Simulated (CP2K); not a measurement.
# MNDO run of GeH3F (fluorogermane)

Aim: the energy change on altering one bond length of GeH3F (fluorogermane) at MNDO, from 2 runs. 

Program for the calculation: CP2K 2026.2.

3 further runs of the same task are left out: 1 that didn't finish, 2 set aside as unsound or not needed.

## Step 1: Starting point

GeH3F: 5 atoms, total charge 0, spin state singlet. As SMILES, `[F][GeH3]`. The coordinates come from a PBE0-D4/def2-TZVP relaxation.

Bond lengths: F1–Ge2 1.742 Å, Ge2–H3 1.533 Å, Ge2–H4 1.533 Å, Ge2–H5 1.533 Å. Angles: F1–Ge2–H3 106.2°, F1–Ge2–H4 106.2°, F1–Ge2–H5 106.3°, H3–Ge2–H4 112.5°, H3–Ge2–H5 112.5°, H4–Ge2–H5 112.5°.

## Step 2: Energy and forces at MNDO

Input file mol.inp:

```
&GLOBAL
    PROJECT mol
    RUN_TYPE ENERGY_FORCE
    PRINT_LEVEL MEDIUM
&END GLOBAL

&FORCE_EVAL
    METHOD QS
    &DFT
        ! Quickstep
        &QS
            METHOD MNDO
            EPS_DEFAULT 1.0E-10
            &SE
                &COULOMB
                    CUTOFF [angstrom] 50
                    RC_RANGE [angstrom] 0
                &END COULOMB
                &EXCHANGE
                    CUTOFF [angstrom] 50
                    RC_RANGE [angstrom] 0
                &END EXCHANGE
            &END SE
        &END QS
        ! cluster boundary conditions
        &POISSON
            PERIODIC NONE
            POISSON_SOLVER ANALYTIC
        &END POISSON
        &SCF
            SCF_GUESS ATOMIC
            EPS_SCF 1.0E-07
            MAX_SCF 150
            ADDED_MOS 8
            &DIAGONALIZATION
                ALGORITHM STANDARD
            &END DIAGONALIZATION
            &MIXING
                METHOD DIRECT_P_MIXING
                ALPHA 0.4
            &END MIXING
        &END SCF
        &PRINT
            &MOMENTS
                PERIODIC F
                REFERENCE COM
                MAX_MOMENT 1
            &END MOMENTS
            &MO ON
                ENERGIES T
                OCCUPATION_NUMBERS T
                NDIGITS 6
                &EACH
                    QS_SCF 0
                &END EACH
                ADD_LAST NUMERIC
            &END MO
            &HIRSHFELD OFF
            &END HIRSHFELD
        &END PRINT
    &END DFT
    &SUBSYS
        &CELL
            ABC 14.4 14.4 14.1
            PERIODIC NONE
        &END CELL
        &COORD
            F      6.011250     7.671500     8.110150
            Ge     7.125950     7.155600     6.875150
            H      8.388750     6.685200     7.606550
            H      6.429950     6.019200     6.116750
            H      7.382850     8.380800     5.989850
        &END COORD
    &END SUBSYS
    ! extra output
    &PRINT
        &FORCES ON
        &END FORCES
    &END PRINT
&END FORCE_EVAL
```

Started as:

```sh
$ OMP_NUM_THREADS=1 cp2k.psmp -i mol.inp > mol.out 2>&1
```

What it wrote:

```text
CP2K| version string:                                       CP2K version 2026.2
[...]
 GLOBAL| Method name                                                        CP2K
[...]
 GLOBAL| Run type                                                   ENERGY_FORCE
[...]
 *** WARNING in qs_environment.F:2210 :: More added MOs requested than     ***
 *** available. The full set of unoccupied MOs will be used. Use           ***
 *** 'ADDED_MOS -1' to always use all available MOs and to get rid of this ***
[...]
                             - Atoms:                                          5
[...]
                             - Spherical basis functions:                     11
[...]
 Number of electrons:                                                         14
[...]
     1 P_Mix/Diag. 0.40E+00    0.0     0.61281219       -20.0091419366 -2.00E+01
[...]
    13 DIIS/Diag.  0.32E-07    0.0     0.00000005       -22.1527139560 -8.89E-12
  *** SCF run converged in    13 steps ***
  Core-core repulsion energy [eV]:                            414.89962639610570
  Core Hamiltonian energy [eV]:                              -994.14248749100818
  Two-electron integral energy [eV]:                          -47.12628365251660
  Electronic energy [eV]:                                   -1017.70562931726636
  Total energy [eV]:                                         -602.80600292116083
  Atomic reference energy [eV]:                               600.12985702632670
  Heat of formation [kcal/mol]:                               -61.71339530250339
[...]
 SE_DIPOLE| Moment [Debye]         -1.23974801       0.57286355       1.37430942
 SE_DIPOLE| Derivative [a.u.]       0.00000000       0.00000000       0.00000000
 ENERGY| Total FORCE_EVAL ( QS ) energy [hartree]            -22.152713955998287
 FORCES| Atomic forces [hartree/bohr]
 FORCES|   Atom     x               y               z               |f|
 FORCES|      1  2.40734243E-03 -1.10489531E-03 -2.67261212E-03   3.76283760E-03
 FORCES|      2  3.31668991E-03 -1.56699479E-03 -3.66322446E-03   5.18412172E-03
 FORCES|      3 -1.17602651E-02  4.31186532E-03 -8.21605028E-03   1.49799699E-02
 FORCES|      4  7.77391448E-03  1.09609068E-02  6.64085346E-03   1.49892014E-02
 FORCES|      5 -1.73768173E-03 -1.26008821E-02  7.91103340E-03   1.49795266E-02
 FORCES| Sum     3.19189120E-16 -8.32667268E-17 -4.16333634E-17
 FORCES| Total atomic force                                       3.32488163E-16
[...]
```

Run time: 0.27 s. Hardware: 1 thread of Arm Neoverse V1, shared host.

## Step 3: The distorted shape, same level

Input file calc.inp:

```
&GLOBAL
    PROJECT_NAME calc
    RUN_TYPE ENERGY_FORCE
    PRINT_LEVEL MEDIUM
&END GLOBAL

&FORCE_EVAL
    METHOD QUICKSTEP
    &DFT
        CHARGE 0
        MULTIPLICITY 1
        # Quickstep
        &QS
            METHOD MNDO
            EPS_DEFAULT 1.0E-10
            &SE
                &COULOMB
                    CUTOFF [angstrom] 50
                    RC_RANGE [angstrom] 0
                &END COULOMB
                &EXCHANGE
                    CUTOFF [angstrom] 50
                    RC_RANGE [angstrom] 0
                &END EXCHANGE
            &END SE
        &END QS
        &POISSON
            PERIODIC NONE
            POISSON_SOLVER ANALYTIC
        &END POISSON
        # self-consistent field
        &SCF
            SCF_GUESS ATOMIC
            EPS_SCF 1.0E-07
            MAX_SCF 150
            ADDED_MOS 8
            &DIAGONALIZATION
                ALGORITHM STANDARD
            &END DIAGONALIZATION
            &MIXING
                METHOD DIRECT_P_MIXING
                ALPHA 0.4
            &END MIXING
        &END SCF
        &PRINT
            &MOMENTS
                PERIODIC F
                REFERENCE COM
                MAX_MOMENT 1
            &END MOMENTS
            &MO ON
                ENERGIES T
                OCCUPATION_NUMBERS T
                NDIGITS 6
                &EACH
                    QS_SCF 0
                &END EACH
                ADD_LAST NUMERIC
            &END MO
            &HIRSHFELD OFF
            &END HIRSHFELD
        &END PRINT
    &END DFT
    &SUBSYS
        &CELL
            ABC [angstrom] 14.4 15 14.4
            PERIODIC NONE
        &END CELL
        &COORD
            F      6.011250     8.312431     8.424227
            Ge     7.125950     7.796531     7.189227
            H      8.388750     7.326131     7.920627
            H      6.012337     5.978269     5.975773
            H      7.382850     9.021731     6.303927
        &END COORD
    &END SUBSYS
    &PRINT
        &FORCES ON
        &END FORCES
    &END PRINT
&END FORCE_EVAL
```

Started as:

```sh
$ OMP_NUM_THREADS=1 cp2k.psmp -i calc.inp > calc.out 2>&1
```

What it wrote:

```text
CP2K| version string:                                       CP2K version 2026.2
[...]
 GLOBAL| Method name                                                        CP2K
[...]
 GLOBAL| Run type                                                   ENERGY_FORCE
[...]
 *** WARNING in qs_environment.F:2210 :: More added MOs requested than     ***
 *** available. The full set of unoccupied MOs will be used. Use           ***
 *** 'ADDED_MOS -1' to always use all available MOs and to get rid of this ***
[...]
                             - Atoms:                                          5
[...]
                             - Spherical basis functions:                     11
[...]
 Number of electrons:                                                         14
[...]
     1 P_Mix/Diag. 0.40E+00    0.0     0.62755361       -20.0764851337 -2.01E+01
[...]
    15 DIIS/Diag.  0.67E-07    0.0     0.00000009       -22.0442641290 -1.42E-13
  *** SCF run converged in    15 steps ***
  Core-core repulsion energy [eV]:                            395.56856983051637
  Core Hamiltonian energy [eV]:                              -992.79767573182949
  Two-electron integral energy [eV]:                           -5.25165429653107
  Electronic energy [eV]:                                    -995.42350288009493
  Total energy [eV]:                                         -599.85493304957868
  Atomic reference energy [eV]:                               600.12985702632670
  Heat of formation [kcal/mol]:                                 6.33989801824413
[...]
 SE_DIPOLE| Moment [Debye]         -1.64348832      -0.25011185       0.76237109
 SE_DIPOLE| Derivative [a.u.]       0.00000000       0.00000000       0.00000000
 ENERGY| Total FORCE_EVAL ( QS ) energy [hartree]            -22.044264129001686
 FORCES| Atomic forces [hartree/bohr]
 FORCES|   Atom     x               y               z               |f|
 FORCES|      1  6.13145890E-03 -4.80808024E-03 -8.87355199E-03   1.18089944E-02
 FORCES|      2 -2.03410395E-02 -3.35824652E-02 -2.25191666E-02   4.52620451E-02
 FORCES|      3 -1.32731159E-02  3.11155920E-03 -9.10794236E-03   1.63954878E-02
 FORCES|      4  3.04431595E-02  4.95624139E-02  3.30172359E-02   6.68831571E-02
 FORCES|      5 -2.96046302E-03 -1.42834276E-02  7.48342503E-03   1.63945813E-02
 FORCES| Sum     2.22044605E-16  1.11022302E-16  1.11022302E-16
 FORCES| Total atomic force                                       2.71947991E-16
[...]
```

Wall time 0.27 s (1 thread of Arm Neoverse V1, shared host).

## Step 4: Outcome

At MNDO:

| quantity | value |
| --- | --- |
| first shape: total energy | -22.15271 Eh |
| first shape: dipole moment | 1.94 D |
| first shape: HOMO energy | -12.08 eV |
| first shape: LUMO energy | 1.25 eV |
| first shape: HOMO–LUMO gap | 13.32 eV |
| first shape: heat of formation at this unrelaxed shape | -61.7 kcal/mol |
| first shape: largest force on an atom | 0.771 eV/Å |
| distorted shape: total energy | -22.04426 Eh |
| distorted shape: dipole moment | 1.83 D |
| distorted shape: HOMO energy | -9.29 eV |
| distorted shape: LUMO energy | -0.86 eV |
| distorted shape: HOMO–LUMO gap | 8.43 eV |
| distorted shape: heat of formation at this unrelaxed shape | 6.3 kcal/mol |
| distorted shape: largest force on an atom | 3.439 eV/Å |
| energy change with the Ge2–H4 bond stretched from 1.533 to 2.453 Å | 2.951 eV |

In words: One bond (distorted shape) is far stretched, which a spin-restricted single reference describes badly. With the Ge2–H4 bond stretched from 1.533 to 2.453 Å the energy rises by 2.95 eV (285 kJ/mol). The first shape isn't relaxed at this level, so the change isn't measured from a minimum. A restricted reference can't describe the breaking bond well at this length. The largest force (first shape) is 0.77 eV/Å: the shape isn't a stationary point for this species at this level.
